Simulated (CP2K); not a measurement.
# CH6S3Si (SMILES [SiH3]CSSS): a first try and a second

Wanted: a single-point energy of CH6S3Si, GFN0-xTB.

Program for the calculation: CP2K 2026.2.

4 further runs of the same task are left out: 2 that didn't finish, 2 set aside as unsound or not needed.

## Step 1: The structure to begin with

The species is CH6S3Si (11 atoms), meant as a singlet with charge 0. As SMILES, `[SiH3]CSSS`. Geometry: a rough force-field guess. This is one conformer, not always the lowest.

Bond lengths: Si1–C2 1.815 Å, C2–S3 1.792 Å, S3–S4 2.036 Å, S4–S5 2.022 Å, Si1–H6 1.486 Å, Si1–H7 1.533 Å, Si1–H8 1.434 Å, C2–H9 1.049 Å, C2–H10 1.103 Å, S5–H11 1.330 Å. Some angles: Si1–C2–S3 108.7°, C2–S3–S4 106.1°, S3–S4–S5 107.5°, Si1–C2–H9 113.7°, Si1–C2–H10 110.0°, S3–C2–H9 110.3°, S3–C2–H10 106.7°, C2–Si1–H6 113.4°, C2–Si1–H7 107.4°, C2–Si1–H8 113.3°.

## Step 2: First attempt

File molecule.inp:

```
&GLOBAL
   PROJECT molecule
   RUN_TYPE ENERGY
   PRINT_LEVEL MEDIUM
&END GLOBAL

&FORCE_EVAL
   METHOD QUICKSTEP
   &DFT
      &QS
         METHOD XTB
         EPS_DEFAULT 1.0E-10
         &XTB
            GFN_TYPE 0
            CHECK_ATOMIC_CHARGES F
         &END XTB
      &END QS
      &POISSON
         PERIODIC NONE
         POISSON_SOLVER ANALYTIC
      &END POISSON
      &SCF
         SCF_GUESS ATOMIC
         EPS_SCF 1.0E-07
         MAX_SCF 57
         ADDED_MOS 8
         &DIAGONALIZATION
            ALGORITHM STANDARD
         &END DIAGONALIZATION
         &MIXING
            METHOD DIRECT_P_MIXING
            ALPHA 0.4
         &END MIXING
         &SMEAR ON
            METHOD FERMI_DIRAC
            ELECTRONIC_TEMPERATURE [K] 300
         &END SMEAR
      &END SCF
      &PRINT
         &MOMENTS
            PERIODIC F
            REFERENCE COM
            MAX_MOMENT 1
         &END MOMENTS
         &MO ON
            ENERGIES T
            OCCUPATION_NUMBERS T
            NDIGITS 6
            &EACH
               QS_SCF 0
            &END EACH
            ADD_LAST NUMERIC
         &END MO
         &HIRSHFELD OFF
         &END HIRSHFELD
      &END PRINT
   &END DFT
   &SUBSYS
      &CELL
         ABC 19.2 17.3 19.4
         PERIODIC NONE
      &END CELL
      &COORD
         Si    -2.683411     0.881368     1.769729
         C      0.273443     1.546363     0.163461
         S      2.709678    -0.355457     1.547686
         S      2.537146    -3.765090    -0.224688
         S      4.463722    -3.448561    -3.509977
         H     -2.645428     1.544095     4.497548
         H     -4.692190     2.648073     0.657247
         H     -3.574417    -1.646896     1.367973
         H      0.200311     1.252133    -1.794673
         H      0.819952     3.535678     0.466951
         H      2.714781    -2.299419    -4.902328
      &END COORD
      &TOPOLOGY
         &CENTER_COORDINATES
         &END CENTER_COORDINATES
      &END TOPOLOGY
   &END SUBSYS
&END FORCE_EVAL
```

Started as:

```bash
OMP_NUM_THREADS=1 cp2k.psmp -i molecule.inp > molecule.out 2>&1
```

What it wrote:

```text
CP2K| version string:                                       CP2K version 2026.2
[...]
 GLOBAL| Method name                                                        CP2K
[...]
 GLOBAL| Run type                                                         ENERGY
[...]
                             - Atoms:                                         11
[...]
                             - Spherical basis functions:                     52
[...]
 Number of electrons:                                                         32
[...]
  Fermi energy:                                                -0.41086291350407
[...]
 TB_DIPOLE| Moment [Debye]         39.78099303     -28.67129524     -13.00232045
 TB_DIPOLE| Derivative [a.u.]       0.00000000       0.00000000       0.00000000
[...]
 ENERGY| Total FORCE_EVAL ( QS ) energy [hartree]            -16.213045533222697
[...]
```

Run time: 0.42 s. Hardware: 1 thread of Arm Neoverse N1, shared host; peak memory 0.14 GiB.

## Step 3: What went wrong

The program ended normally, but the settings are unsound, so its numbers aren't properties of the molecule.

The fault: numbers in bohr are read as ångström, which stretches the molecule by 1.89. As the program read them, the closest atoms are 1.98 Å apart, against 1.05 Å in the sound input.

## Step 4: The mended input

File run.inp:

```
&global
  project_name run
  run_type ENERGY
  print_level MEDIUM
&end global

&force_eval
  method QS
  &dft
    charge 0
    multiplicity 1
    &qs
      method XTB
      eps_default 1.0E-10
      &xtb
        gfn_type 0
        check_atomic_charges F
      &end xtb
    &end qs
    &poisson
      periodic NONE
      poisson_solver ANALYTIC
    &end poisson
    &scf
      scf_guess ATOMIC
      eps_scf 1.0E-07
      max_scf 150
      added_mos 8
      &diagonalization
        algorithm STANDARD
      &end diagonalization
      &mixing
        method DIRECT_P_MIXING
        alpha 0.4
      &end mixing
      &smear ON
        method FERMI_DIRAC
        electronic_temperature [K] 300
      &end smear
    &end scf
    &print
      &moments
        periodic F
        reference COM
        max_moment 1
      &end moments
      &mo ON
        energies T
        occupation_numbers T
        ndigits 6
        &each
          qs_scf 0
        &end each
        add_last NUMERIC
      &end mo
      &hirshfeld OFF
      &end hirshfeld
    &end print
  &end dft
  &subsys
    &cell
      abc [angstrom] 14.8 13.9 15
      periodic NONE
    &end cell
    &coord
      Si     6.040450     7.477100     8.543600
      C      7.605150     7.829000     7.693600
      S      8.894350     6.822600     8.426100
      S      8.803050     5.018300     7.488200
      S      9.822550     5.185800     5.749700
      H      6.060550     7.827800     9.987100
      H      4.977450     8.412000     7.954900
      H      5.568950     6.139200     8.331000
      H      7.566450     7.673300     6.657400
      H      7.894350     8.881700     7.854200
      H      8.897050     5.793900     5.012900
    &end coord
  &end subsys
&end force_eval
```

Started as:

```bash
OMP_NUM_THREADS=1 cp2k.psmp -i run.inp -o run.out
```

What it wrote:

```text
CP2K| version string:                                       CP2K version 2026.2
[...]
 GLOBAL| Method name                                                        CP2K
[...]
 GLOBAL| Run type                                                         ENERGY
[...]
                             - Atoms:                                         11
[...]
                             - Spherical basis functions:                     52
[...]
 Number of electrons:                                                         32
[...]
  Fermi energy:                                                -0.27860152147603
[...]
 TB_DIPOLE| Moment [Debye]         -0.37924414       0.31263369      -0.84014696
 TB_DIPOLE| Derivative [a.u.]       0.00000000       0.00000000       0.00000000
[...]
 ENERGY| Total FORCE_EVAL ( QS ) energy [hartree]            -17.064490965412990
[...]
```

It took 0.44 s on 1 thread of Arm Neoverse N1, shared host; peak memory 0.14 GiB.

## Step 5: Summary of results

At GFN0-xTB:

| quantity | value |
| --- | --- |
| total energy | -17.06449 Eh |
| dipole moment (from atomic charges alone) | 0.97 D |
| HOMO energy | -10.54 eV |
| LUMO energy | -6.70 eV |
| HOMO–LUMO gap | 3.83 eV |
| dispersion energy | -11.97 kJ/mol |

What this shows: The first attempt's energy was +23.169 eV off this one. The dipole comes from point charges on the atoms alone, without atomic dipoles, so it is partial.
